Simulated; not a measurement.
# MnS: the cost of one run

Method: reference: DFT r2SCAN+U, plane waves, PAW, scalar-relativistic, collinear spin.

## 1. The starting structure

It takes space group Fm-3m (No. 225, cubic). The conventional cell has a = 5.338 Å, b = 5.338 Å, c = 5.338 Å, α = 90.00°, β = 90.00°, γ = 90.00°. Mn (site symmetry m-3m) has 6 S at 2.67 Å as nearest neighbours. S (site symmetry m-3m) is surrounded by 6 Mn at 2.67 Å.

As a file:

```
Mn S
1.0
     5.33838    2.66919    2.66919
     2.66919    5.33838    2.66919
     2.66919    2.66919    5.33838
Mn S
2 2
Direct
  0.00000 0.00000 0.00000
  0.50000 0.50000 0.50000
  0.25000 0.25000 0.25000
  0.75000 0.75000 0.75000
```

## 2. The reference run

input.yaml

```yaml
crystal:
  lattice:
    - [5.3383814, 2.6691907, 2.6691907]
    - [2.6691907, 5.3383814, 2.6691907]
    - [2.6691907, 2.6691907, 5.3383814]
  atoms:
    - { symbol: Mn, position: [0.0, 0.0, 0.0], spin: 4.6 }
    - { symbol: Mn, position: [0.5, 0.5, 0.5], spin: -4.6 }
    - { symbol: S, position: [0.25, 0.25, 0.25] }
    - { symbol: S, position: [0.75, 0.75, 0.75] }
kpoints:
  mp_grid: { grid: [6, 6, 6], shift: [0, 0, 0] }
magnetization:
  spin_polarized: true
scf:
  occupations: { method: fermi_dirac }
hamiltonian:
  pseudopotentials: { kind: paw }
  xc: r2scan
  hubbard:
    projectors: all-electron-ortho-atomic
    sites: [{ species: Mn, l: d, u_eff: 3.68 }]
basis:
  ecutwfc: 500
output:
  forces: true
  stress: true
  eigenvalues: true
```

Launch:

```sh
$ dft run input.yaml --threads 1 --pin off --max-ram 2560MiB --backend cpu --events-out ev --progress --plain --runs-dir out
```

**Question.** How long does this run take on 1 thread of Intel Xeon 6975P-C (Granite Rapids), shared host, and how much memory does it need?

About 12 s, with a peak of 0.81 GiB.
